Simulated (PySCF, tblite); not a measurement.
# CH₃BN₂O₂: diradical character, part 2 of 2

tblite 0.8.0 and PySCF 2.14.0. Atoms count from 0.

## 8. Diradical character: PBE0/def2-SVP, geometry of multiplicity 3

What the job is given:

```
{"job": {"kind": "bs", "xc": "PBE0", "basis": "def2-SVP", "rks": true, "grid": 1}, "charge": 0, "high_spin_multiplicity": 3}
O     -2.026633    -1.029616     0.655461
N     -1.069940    -1.077345    -0.181291
C     -0.023596    -0.155661    -0.098775
B      1.468000     0.195787    -0.135229
N     -0.245715     1.165589     0.148868
O      1.121910     1.524560     0.196536
H     -0.917215    -1.945158    -0.699476
H      2.558811    -0.222722    -0.393609
H     -0.838399     1.556653     0.884455
```

Level: PBE0/def2-SVP high-spin, broken-symmetry and restricted single points, gas phase.

The log of the run:

```text
high-spin state, multiplicity 3
final grid: 38376 points
cycle   1  E = -323.9221194409  dE = -2.873e-02  |g| = 8.712e-02  |ddm| = 4.379e-01
cycle   2  E = -323.9214276843  dE =  6.918e-04  |g| = 1.073e-01  |ddm| = 1.866e-01
cycle   3  E = -323.9265668652  dE = -5.139e-03  |g| = 2.283e-02  |ddm| = 1.033e-01
cycle   4  E = -323.9268780499  dE = -3.112e-04  |g| = 1.006e-02  |ddm| = 3.024e-02
cycle   5  E = -323.9269851055  dE = -1.071e-04  |g| = 6.320e-03  |ddm| = 2.413e-02
cycle   6  E = -323.9270136629  dE = -2.856e-05  |g| = 2.601e-03  |ddm| = 9.317e-03
cycle   7  E = -323.9270207742  dE = -7.111e-06  |g| = 9.421e-04  |ddm| = 6.222e-03
cycle   8  E = -323.9270216950  dE = -9.208e-07  |g| = 3.828e-04  |ddm| = 1.962e-03
cycle   9  E = -323.9270219238  dE = -2.288e-07  |g| = 2.740e-04  |ddm| = 1.130e-03
cycle  10  E = -323.9270219718  dE = -4.802e-08  |g| = 1.168e-04  |ddm| = 4.197e-04
cycle  11  E = -323.9270219827  dE = -1.088e-08  |g| = 5.512e-05  |ddm| = 2.213e-04
cycle  12  E = -323.9270219859  dE = -3.224e-09  |g| = 2.601e-05  |ddm| = 1.232e-04
converged SCF energy = -323.9270219859

broken-symmetry state, M_S = 0, start: spins of the second site flipped
final grid: 38376 points
cycle   1  E = -323.9470579720  dE = -2.717e-02  |g| = 5.871e-02  |ddm| = 4.513e-01
cycle   2  E = -323.9480572429  dE = -9.993e-04  |g| = 8.152e-02  |ddm| = 1.554e-01
cycle   3  E = -323.9511431216  dE = -3.086e-03  |g| = 2.187e-02  |ddm| = 7.988e-02
cycle   4  E = -323.9516598969  dE = -5.168e-04  |g| = 1.204e-02  |ddm| = 5.075e-02
cycle   5  E = -323.9518962857  dE = -2.364e-04  |g| = 7.903e-03  |ddm| = 3.795e-02
cycle   6  E = -323.9520131553  dE = -1.169e-04  |g| = 3.472e-03  |ddm| = 3.430e-02
cycle   7  E = -323.9520393648  dE = -2.621e-05  |g| = 1.426e-03  |ddm| = 1.720e-02
cycle   8  E = -323.9520432703  dE = -3.906e-06  |g| = 6.084e-04  |ddm| = 6.159e-03
cycle   9  E = -323.9520439720  dE = -7.017e-07  |g| = 4.335e-04  |ddm| = 2.720e-03
cycle  10  E = -323.9520441625  dE = -1.904e-07  |g| = 1.208e-04  |ddm| = 1.058e-03
cycle  11  E = -323.9520442035  dE = -4.107e-08  |g| = 5.039e-05  |ddm| = 7.093e-04
cycle  12  E = -323.9520442086  dE = -5.123e-09  |g| = 1.759e-05  |ddm| = 2.081e-04
converged SCF energy = -323.9520442086

<S^2> high spin = 2.0065, broken symmetry = 0.4806
E(HS) - E(BS) = 5491.74 cm-1
J_noodleman = -5491.74 cm-1
J_unprojected = -2745.87 cm-1
J_yamaguchi = -3599.06 cm-1

restricted closed-shell singlet
final grid: 38376 points
cycle   1  E = -323.2029791625  dE =  6.815e-01  |g| = 1.629e+00  |ddm| = 2.023e+00
cycle   2  E = -319.0316906803  dE =  4.171e+00  |g| = 4.170e+00  |ddm| = 5.858e+00
cycle   3  E = -323.6154804607  dE = -4.584e+00  |g| = 1.238e+00  |ddm| = 5.356e+00
cycle   4  E = -323.8346986936  dE = -2.192e-01  |g| = 6.345e-01  |ddm| = 1.049e+00
cycle   5  E = -323.9444619228  dE = -1.098e-01  |g| = 1.277e-01  |ddm| = 6.967e-01
cycle   6  E = -323.9464197137  dE = -1.958e-03  |g| = 8.713e-02  |ddm| = 1.367e-01
cycle   7  E = -323.9476871725  dE = -1.267e-03  |g| = 3.132e-02  |ddm| = 7.904e-02
cycle   8  E = -323.9478902859  dE = -2.031e-04  |g| = 1.179e-02  |ddm| = 2.137e-02
cycle   9  E = -323.9479183211  dE = -2.804e-05  |g| = 5.331e-03  |ddm| = 8.022e-03
cycle  10  E = -323.9479255847  dE = -7.264e-06  |g| = 1.385e-03  |ddm| = 6.646e-03
cycle  11  E = -323.9479260913  dE = -5.066e-07  |g| = 3.019e-04  |ddm| = 1.586e-03
cycle  12  E = -323.9479261127  dE = -2.145e-08  |g| = 1.029e-04  |ddm| = 3.454e-04
cycle  13  E = -323.9479261151  dE = -2.386e-09  |g| = 2.794e-05  |ddm| = 1.069e-04
converged SCF energy = -323.9479261151
```

Run time: 7.5 s. Hardware: 1 thread of Arm Neoverse V2, shared host; peak memory 0.49 GiB.

J and the spin gap of this run are not to be taken as properties: bonds changed.

In short:

```
                   quantity           value
closed shell less high spin  -13.1 kcal/mol
```

## 9. Diradical character: TPSSh/def2-SVP, other SCF options, geometry of multiplicity 3

Settings changed since step 8:

```diff
@@ -1,2 +1,2 @@
-{"job": {"kind": "bs", "xc": "PBE0", "basis": "def2-SVP", "rks": true, "grid": 1}, "charge": 0, "high_spin_multiplicity": 3}
+{"job": {"kind": "bs", "xc": "TPSSh", "basis": "def2-SVP", "rks": true, "grid": 2, "scf": {"conv": 1e-06, "max_cycle": 83}}, "charge": 0, "high_spin_multiplicity": 3}
 O     -2.026633    -1.029616     0.655461
```

With the program's defaults for keys left out, this is: TPSSh/def2-SVP high-spin, broken-symmetry and restricted single points, gas phase.

The log of the run:

```text
high-spin state, multiplicity 3
final grid: 82936 points
cycle   1  E = -324.0876502565  dE =  1.179e+00  |g| = 7.038e-01  |ddm| = 2.513e+00
cycle   2  E = -322.7105441794  dE =  1.377e+00  |g| = 1.808e+00  |ddm| = 2.143e+00
cycle   3  E = -324.2533073368  dE = -1.543e+00  |g| = 2.800e-01  |ddm| = 1.785e+00
cycle   4  E = -324.2892441533  dE = -3.594e-02  |g| = 1.503e-01  |ddm| = 4.569e-01
cycle   5  E = -324.2971187823  dE = -7.875e-03  |g| = 6.472e-02  |ddm| = 1.686e-01
cycle   6  E = -324.2988244109  dE = -1.706e-03  |g| = 2.923e-02  |ddm| = 7.508e-02
cycle   7  E = -324.2991570296  dE = -3.326e-04  |g| = 1.178e-02  |ddm| = 2.416e-02
cycle   8  E = -324.2992084313  dE = -5.140e-05  |g| = 7.953e-03  |ddm| = 1.637e-02
cycle   9  E = -324.2992367722  dE = -2.834e-05  |g| = 2.557e-03  |ddm| = 8.206e-03
cycle  10  E = -324.2992404255  dE = -3.653e-06  |g| = 1.065e-03  |ddm| = 4.153e-03
cycle  11  E = -324.2992410573  dE = -6.318e-07  |g| = 3.492e-04  |ddm| = 1.285e-03
converged SCF energy = -324.2992410573

broken-symmetry state, M_S = 0, start: spins of the second site flipped
final grid: 82936 points
cycle   1  E = -324.3221527889  dE = -2.982e-02  |g| = 8.408e-02  |ddm| = 5.950e-01
cycle   2  E = -324.3140342168  dE =  8.119e-03  |g| = 1.703e-01  |ddm| = 2.109e-01
cycle   3  E = -324.3262610831  dE = -1.223e-02  |g| = 3.066e-02  |ddm| = 1.585e-01
cycle   4  E = -324.3267145322  dE = -4.534e-04  |g| = 1.687e-02  |ddm| = 4.329e-02
cycle   5  E = -324.3269720092  dE = -2.575e-04  |g| = 1.027e-02  |ddm| = 3.746e-02
cycle   6  E = -324.3271620931  dE = -1.901e-04  |g| = 4.723e-03  |ddm| = 4.264e-02
cycle   7  E = -324.3272422726  dE = -8.018e-05  |g| = 1.973e-03  |ddm| = 3.828e-02
cycle   8  E = -324.3272567507  dE = -1.448e-05  |g| = 1.141e-03  |ddm| = 1.698e-02
cycle   9  E = -324.3272591438  dE = -2.393e-06  |g| = 5.726e-04  |ddm| = 6.037e-03
cycle  10  E = -324.3272598249  dE = -6.811e-07  |g| = 3.514e-04  |ddm| = 3.900e-03
converged SCF energy = -324.3272598249

<S^2> high spin = 2.0062, broken symmetry = 0.3035
E(HS) - E(BS) = 6149.41 cm-1
J_noodleman = -6149.41 cm-1
J_unprojected = -3074.70 cm-1
J_yamaguchi = -3611.52 cm-1

restricted closed-shell singlet
final grid: 82936 points
cycle   1  E = -323.5716870435  dE =  7.112e-01  |g| = 1.595e+00  |ddm| = 1.975e+00
cycle   2  E = -318.6140361492  dE =  4.958e+00  |g| = 4.276e+00  |ddm| = 6.307e+00
cycle   3  E = -323.8305277455  dE = -5.216e+00  |g| = 1.496e+00  |ddm| = 5.923e+00
cycle   4  E = -324.1444138927  dE = -3.139e-01  |g| = 7.699e-01  |ddm| = 1.302e+00
cycle   5  E = -324.3184403429  dE = -1.740e-01  |g| = 1.898e-01  |ddm| = 1.005e+00
cycle   6  E = -324.3160444394  dE =  2.396e-03  |g| = 2.113e-01  |ddm| = 3.096e-01
cycle   7  E = -324.3259154729  dE = -9.871e-03  |g| = 2.669e-02  |ddm| = 2.059e-01
cycle   8  E = -324.3260379412  dE = -1.225e-04  |g| = 1.325e-02  |ddm| = 3.299e-02
cycle   9  E = -324.3260756015  dE = -3.766e-05  |g| = 3.340e-03  |ddm| = 1.297e-02
cycle  10  E = -324.3260784461  dE = -2.845e-06  |g| = 1.168e-03  |ddm| = 3.833e-03
cycle  11  E = -324.3260787570  dE = -3.109e-07  |g| = 2.665e-04  |ddm| = 1.194e-03
converged SCF energy = -324.3260787570
```

Run time: 23 s. Hardware: 1 thread of Arm Neoverse V2, shared host; peak memory 0.5 GiB.

J and the spin gap of this run are not to be taken as properties: bonds changed; the broken-symmetry state has ⟨S²⟩ 0.30 where antiparallel sites give about 1.0, so the electrons meant to stay apart are largely paired.

Key values:

```csv
quantity,value
closed shell less high spin,-16.8 kcal/mol
```

## 10. Diradical character: CASSCF and SC-NEVPT2/def2-SVP (2,2), geometry of multiplicity 3

Settings changed since step 9:

```diff
@@ -1,2 +1,2 @@
-{"job": {"kind": "bs", "xc": "TPSSh", "basis": "def2-SVP", "rks": true, "grid": 2, "scf": {"conv": 1e-06, "max_cycle": 83}}, "charge": 0, "high_spin_multiplicity": 3}
+{"job": {"kind": "cas", "basis": "def2-SVP", "active": "natural", "max": 8, "thr": 0.006, "orbitals": "low", "xc": "LDA"}, "charge": 0, "high_spin_multiplicity": 3}
 O     -2.026633    -1.029616     0.655461
```

With the program's defaults for keys left out, this is: CASSCF and SC-NEVPT2/def2-SVP spin states, gas phase.

The log of the run:

```text
start orbitals: natural orbitals of the high-spin LDA determinant (converged)
active space: 2 electrons in 2 orbitals, 21 closed; orbitals optimised for multiplicities 1
macro   0  E = -322.4250420725  dE =  0.000e+00  |g| = 1.405e+00
macro   1  E = -322.4947693039  dE = -6.973e-02  |g| = 2.957e-01
macro   2  E = -322.5024468519  dE = -7.678e-03  |g| = 2.228e-01
macro   3  E = -322.5048122892  dE = -2.365e-03  |g| = 7.332e-02
macro   4  E = -322.5057139417  dE = -9.017e-04  |g| = 4.627e-02
macro   5  E = -322.5060050998  dE = -2.912e-04  |g| = 3.209e-02
macro   6  E = -322.5061098902  dE = -1.048e-04  |g| = 1.136e-02
macro   7  E = -322.5061509881  dE = -4.110e-05  |g| = 1.061e-02
macro   8  E = -322.5061760238  dE = -2.504e-05  |g| = 9.578e-03
macro   9  E = -322.5061882846  dE = -1.226e-05  |g| = 4.731e-03
macro  10  E = -322.5061926489  dE = -4.364e-06  |g| = 2.452e-03
macro  11  E = -322.5061936358  dE = -9.869e-07  |g| = 1.408e-03
macro  12  E = -322.5061938459  dE = -2.101e-07  |g| = 4.963e-04
macro  13  E = -322.5061938859  dE = -4.009e-08  |g| = 2.728e-04
CASSCF converged, mean energy = -322.5061938859
2S+1 = 3  root 0  E(CAS) = -322.46287713  E(NEVPT2) = -323.34349241  occupations 1.000 1.000
2S+1 = 1  root 0  E(CAS) = -322.50619389  E(NEVPT2) = -323.38864649  occupations 1.672 0.328
2S+1 = 1  root 1  E(CAS) = -322.18735490  E(NEVPT2) = -323.30106266  occupations 1.800 0.200
2S+1 = 1  root 2  E(CAS) = -322.07166716  E(NEVPT2) = -323.28911835  occupations 1.940 0.060
D(spin-spin) = -0.1592 cm-1, E/D = 0.061
D(spin-orbit) = 0.0035 cm-1, D(total) = -0.1597 cm-1, E/D = 0.063
```

Wall time 6.9 s (1 thread of Arm Neoverse V2, shared host); peak memory 0.5 GiB.

J and the spin gap of this run are not to be taken as properties: bonds changed; the orbitals were optimised for multiplicity 1 alone, so the other state lies too high.

## 11. Summary of results

This closing draws on all 2 parts.

| quantity | value |
| --- | --- |
| exchange coupling | no level gives a usable value |

